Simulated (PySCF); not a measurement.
**C₃H₁₁N₃O (+2): NMR shifts at several levels of theory**

Aim: compute the NMR shifts of C₃H₁₁N₃O (+2) (`[NH3+]CCNC([NH3+])=O`) at several levels, and see how far they spread and what each costs.

Computed with PySCF 2.14.0, with density-fitted response routines of our own, on a single molecule in the gas phase. Atoms count from 0, in the outputs and in this text.

**1. Starting geometry**

18 atoms, charge 2, multiplicity 1; geometry from: GFN2-xTB.

Bonds of the start (Å): N0–C1 1.49, C1–C2 1.53, C2–N3 1.47, N3–C4 1.32, C4–N5 1.54, C4–O6 1.20, N0–H7 1.03, N0–H8 1.03, N0–H9 1.04, C1–H10 1.09, C1–H11 1.09, C2–H12 1.10, C2–H13 1.09, N3–H14 1.01, N5–H15 1.03, N5–H16 1.04, N5–H17 1.03.

**2. Optimising the geometry at PBE0-D3(BJ)/def2-SVP**

What the job is given:

```
{"job": {"xc": "PBE0", "basis": "def2-SVP", "d3": "d3bj", "grid": 1, "kind": "geom"}, "charge": 2, "multiplicity": 1}
N     -2.115840     0.159930     0.980230
C     -1.728110    -0.966300     0.085580
C     -0.938210    -0.505390    -1.143160
N      0.517540    -0.422420    -0.951340
C      1.060140     0.309500     0.003860
N      2.591230     0.405870    -0.063940
O      0.515200     0.881670     0.900830
H     -2.780170     0.796790     0.519780
H     -2.569040    -0.191740     1.834670
H     -1.260340     0.697030     1.247420
H     -2.637490    -1.465150    -0.256700
H     -1.144860    -1.687000     0.662410
H     -1.308860     0.466750    -1.485900
H     -1.098540    -1.223530    -1.947750
H      1.077940    -0.880010    -1.658580
H      3.064910    -0.507490     0.026020
H      2.894500     0.996890     0.733210
H      2.925150     0.858570    -0.930650
```

Standard output:

```text
step   0  E = -359.17265576  max force = 0.012646
step   1  E = -359.17123950  max force = 0.008960
step   2  E = -359.17286902  max force = 0.009090
step   3  E = -359.17334729  max force = 0.006740
step   4  E = -359.17363492  max force = 0.001203
step   5  E = -359.17365932  max force = 0.000675
step   6  E = -359.17367793  max force = 0.000497
step   7  E = -359.17368332  max force = 0.000726
step   8  E = -359.17369222  max force = 0.000584
step   9  E = -359.17369772  max force = 0.000425
optimisation converged
```

It took 40 s on 8 threads of Intel Xeon Platinum 8488C (Sapphire Rapids), shared host.

Along the way: (the energy doesn't fall at every step)

```csv
step,energy from step 0 (eV),largest force component (eV/Å)
0,0.0000,0.6503
1,0.0385,0.4607
2,-0.0058,0.4674
3,-0.0188,0.3466
4,-0.0266,0.0619
5,-0.0273,0.0347
6,-0.0278,0.0256
7,-0.0280,0.0373
8,-0.0282,0.0300
9,-0.0284,0.0219
```

Distances of close pairs at the start and the end, largest changes first:

| bond | before (Å) | after (Å) | change (Å) |
| --- | --- | --- | --- |
| C4–N5 | 1.536 | 1.519 | -0.017 |
| C2–H12 | 1.095 | 1.105 | +0.009 |
| C2–H13 | 1.090 | 1.098 | +0.008 |
| C1–H11 | 1.092 | 1.100 | +0.008 |
| C1–H10 | 1.092 | 1.099 | +0.007 |
| N3–C4 | 1.320 | 1.327 | +0.007 |
| N0–C1 | 1.490 | 1.496 | +0.006 |
| N3–H14 | 1.012 | 1.017 | +0.006 |

The next job starts from the end point, and lists it.

| at the end point | value |
| --- | --- |
| point group (found at 0.08 Å tolerance) | C1 |
| rotational constants (GHz, main isotopes) | 4.903, 1.647, 1.313 |

**3. NMR shieldings: PBE0/pcSseg-2**

What the job is given:

```
{"job": {"kind": "nmr", "xc": "PBE0", "basis": "pcSseg-2", "pop": false}, "charge": 2, "multiplicity": 1}
N     -2.122994     0.151045     0.992703
C     -1.737719    -0.959490     0.067963
C     -0.923641    -0.503614    -1.139689
N      0.531351    -0.423455    -0.960024
C      1.079728     0.306112     0.002894
N      2.593842     0.408631    -0.059658
O      0.541365     0.882726     0.907329
H     -2.768818     0.821314     0.552512
H     -2.597590    -0.206275     1.834180
H     -1.273989     0.673533     1.287473
H     -2.670032    -1.420468    -0.288097
H     -1.202182    -1.716659     0.658854
H     -1.296752     0.459650    -1.530957
H     -1.087990    -1.237924    -1.939615
H      1.102088    -0.868113    -1.675444
H      3.073848    -0.503903     0.019673
H      2.889771     0.988080     0.744794
H      2.934864     0.872780    -0.918903
```

Method: GIAO PBE0/pcSseg-2 NMR shielding, non-relativistic, gas phase.

Standard output:

```text
coarse grid: 14352 points
cycle   1  E = -359.4102201938  dE =  1.688e+00  |g| = 8.618e-01  |ddm| = 2.678e+00
cycle   2  E = -358.8316394285  dE =  5.786e-01  |g| = 1.943e+00  |ddm| = 1.629e+00
cycle   3  E = -359.5549209894  dE = -7.233e-01  |g| = 1.611e-01  |ddm| = 1.216e+00
cycle   4  E = -359.5573665027  dE = -2.446e-03  |g| = 1.304e-01  |ddm| = 1.709e-01
cycle   5  E = -359.5607905322  dE = -3.424e-03  |g| = 1.335e-02  |ddm| = 7.050e-02
cycle   6  E = -359.5608242257  dE = -3.369e-05  |g| = 5.548e-03  |ddm| = 1.269e-02
cycle   7  E = -359.5608299193  dE = -5.694e-06  |g| = 1.312e-03  |ddm| = 3.358e-03
final grid: 136904 points
cycle   8  E = -359.5600960707  dE = -1.288e-04  |g| = 1.260e-02  |ddm| = 4.791e-02
cycle   9  E = -359.5600293155  dE =  6.676e-05  |g| = 2.270e-02  |ddm| = 1.825e-02
cycle  10  E = -359.5601258861  dE = -9.657e-05  |g| = 3.170e-03  |ddm| = 1.296e-02
cycle  11  E = -359.5601278605  dE = -1.974e-06  |g| = 3.545e-04  |ddm| = 2.013e-03
cycle  12  E = -359.5601278822  dE = -2.166e-08  |g| = 1.263e-04  |ddm| = 2.659e-04
cycle  13  E = -359.5601278849  dE = -2.762e-09  |g| = 5.101e-05  |ddm| = 1.003e-04
cycle  14  E = -359.5601278854  dE = -5.181e-10  |g| = 1.095e-05  |ddm| = 3.529e-05
converged SCF energy = -359.5601278854

GIAO shielding tensors (ppm)
atom      isotropic    diamagn.    paramagn.     s11        s22        s33       span
  0 N      208.198     310.740    -102.542    194.906    205.011    224.675     29.769
  1 C      138.490     246.451    -107.961    117.365    142.032    156.074     38.709
  2 C      138.228     245.048    -106.820    113.417    140.505    160.761     47.344
  3 N      133.483     324.576    -191.093     48.609    162.939    188.901    140.292
  4 C       32.814     261.101    -228.287    -79.861     62.163    116.140    196.001
  5 N      180.420     308.310    -127.890    133.770    172.495    234.996    101.226
  6 O      -39.589     399.687    -439.276   -226.711   -149.198    257.141    483.852
  7 H       26.564      26.489       0.076     20.803     22.237     36.652     15.849
  8 H       26.167      24.493       1.675     19.467     21.468     37.566     18.099
  9 H       22.802      31.203      -8.401     12.797     20.376     35.231     22.434
 10 H       27.180      26.161       1.019     21.541     26.596     33.403     11.862
 11 H       27.657      31.038      -3.382     23.664     26.538     32.768      9.103
 12 H       27.337      30.727      -3.390     22.350     26.929     32.732     10.382
 13 H       27.130      28.028      -0.897     21.318     26.833     33.240     11.923
 14 H       25.030      32.011      -6.982     18.224     26.175     30.690     12.467
 15 H       24.941      25.103      -0.162     19.715     22.017     33.093     13.378
 16 H       25.113      24.060       1.053     20.038     21.985     33.317     13.279
 17 H       24.888      24.235       0.653     19.579     21.960     33.125     13.547
```

It took 53 s on 8 threads of Intel Xeon Platinum 8488C (Sapphire Rapids), shared host.

The references, computed at this level on geometries of the same kind, shield at (ppm): ¹H TMS 31.25, ¹³C TMS 184.1, ¹⁵N NH3 261.7, ¹⁷O H2O 328.2. Their shielding less the atom's gives the shift. The references are single molecules in the gas phase, so shifts against H2O, NH3, PH3, H3PO4 or CFCl3 are not on the usual liquid scales and can be off by tens of ppm. Atoms listed in one row are averaged.

```
        atoms                         environment  σ (ppm)  δ (ppm)
           C4                urea carbonyl carbon     32.8    151.3
           C2                 sp3 CH2 bonded to N    138.2     45.9
           C1                 sp3 CH2 bonded to N    138.5     45.6
H15, H16, H17    hydrogen on an ammonium nitrogen    24.98     6.26
          H14  hydrogen on an amide-type nitrogen    25.03     6.22
   H7, H8, H9    hydrogen on an ammonium nitrogen    25.18     6.07
     H12, H13  hydrogen on an sp3 CH2 bonded to N    27.23     4.01
     H10, H11  hydrogen on an sp3 CH2 bonded to N    27.42     3.83
           N3                 amide-type nitrogen    133.5    128.2
           N5                   ammonium nitrogen    180.4     81.3
           N0                   ammonium nitrogen    208.2     53.5
           O6          amide-type carbonyl oxygen    -39.6    367.7
```

**4. Shielding tensors: PBE/pcSseg-2**

Settings changed since step 3:

```diff
@@ -1,2 +1,2 @@
-{"job": {"kind": "nmr", "xc": "PBE0", "basis": "pcSseg-2", "pop": false}, "charge": 2, "multiplicity": 1}
+{"job": {"kind": "nmr", "xc": "PBE", "basis": "pcSseg-2", "pop": false}, "charge": 2, "multiplicity": 1}
 N     -2.122994     0.151045     0.992703
```

Method: GIAO PBE/pcSseg-2 NMR shielding, non-relativistic, gas phase.

Standard output:

```text
coarse grid: 14352 points
cycle   1  E = -359.3766940975  dE =  1.481e+00  |g| = 9.276e-01  |ddm| = 2.691e+00
cycle   2  E = -357.8549716506  dE =  1.522e+00  |g| = 2.798e+00  |ddm| = 2.568e+00
cycle   3  E = -359.5090542736  dE = -1.654e+00  |g| = 3.633e-01  |ddm| = 2.240e+00
cycle   4  E = -359.5246947290  dE = -1.564e-02  |g| = 2.746e-01  |ddm| = 3.911e-01
cycle   5  E = -359.5400598326  dE = -1.537e-02  |g| = 6.236e-02  |ddm| = 1.719e-01
cycle   6  E = -359.5407863225  dE = -7.265e-04  |g| = 2.062e-02  |ddm| = 4.273e-02
cycle   7  E = -359.5408724846  dE = -8.616e-05  |g| = 4.327e-03  |ddm| = 1.253e-02
cycle   8  E = -359.5408761476  dE = -3.663e-06  |g| = 1.133e-03  |ddm| = 3.381e-03
final grid: 136904 points
cycle   9  E = -359.5431238400  dE = -1.779e-04  |g| = 2.146e-02  |ddm| = 6.864e-02
cycle  10  E = -359.5426600564  dE =  4.638e-04  |g| = 5.296e-02  |ddm| = 3.892e-02
cycle  11  E = -359.5431922967  dE = -5.322e-04  |g| = 1.104e-02  |ddm| = 3.299e-02
cycle  12  E = -359.5432175235  dE = -2.523e-05  |g| = 9.600e-04  |ddm| = 7.108e-03
cycle  13  E = -359.5432176636  dE = -1.401e-07  |g| = 4.532e-04  |ddm| = 8.367e-04
cycle  14  E = -359.5432177051  dE = -4.150e-08  |g| = 1.115e-04  |ddm| = 3.109e-04
cycle  15  E = -359.5432177073  dE = -2.156e-09  |g| = 4.807e-05  |ddm| = 9.353e-05
cycle  16  E = -359.5432177077  dE = -4.663e-10  |g| = 1.154e-05  |ddm| = 3.149e-05
converged SCF energy = -359.5432177077

GIAO shielding tensors (ppm)
atom      isotropic    diamagn.    paramagn.     s11        s22        s33       span
  0 N      200.939     310.146    -109.207    186.752    196.643    219.423     32.670
  1 C      132.583     246.648    -114.064    110.257    136.576    150.918     40.661
  2 C      131.728     245.086    -113.358    105.438    134.496    155.249     49.812
  3 N      125.445     323.550    -198.105     43.581    154.518    178.236    134.655
  4 C       31.666     261.002    -229.337    -76.759     55.403    116.353    193.112
  5 N      174.575     308.143    -133.568    124.998    168.240    230.488    105.490
  6 O      -41.212     399.582    -440.794   -223.649   -142.238    242.252    465.901
  7 H       26.624      26.673      -0.049     21.127     22.493     36.251     15.124
  8 H       26.178      24.793       1.385     19.690     21.731     37.114     17.424
  9 H       22.781      30.926      -8.144     13.020     20.440     34.884     21.864
 10 H       27.114      26.521       0.593     21.621     26.711     33.008     11.387
 11 H       27.605      30.977      -3.372     23.714     26.653     32.448      8.734
 12 H       27.231      30.729      -3.498     22.324     26.999     32.369     10.045
 13 H       27.029      28.223      -1.194     21.413     26.909     32.765     11.352
 14 H       24.945      32.085      -7.140     18.376     26.321     30.139     11.762
 15 H       24.972      25.352      -0.380     19.888     22.314     32.713     12.825
 16 H       25.323      24.425       0.898     20.645     22.312     33.013     12.368
 17 H       24.916      24.547       0.370     19.746     22.266     32.737     12.991
```

It took 37 s on 8 threads of Intel Xeon Platinum 8488C (Sapphire Rapids), shared host.

Key values: δ C4 147.7, C2 47.7, C1 46.8, N3 135.6, H14 6.23, H15 6.11 ppm (means over like atoms).

(Continued in part 2 of 2.)
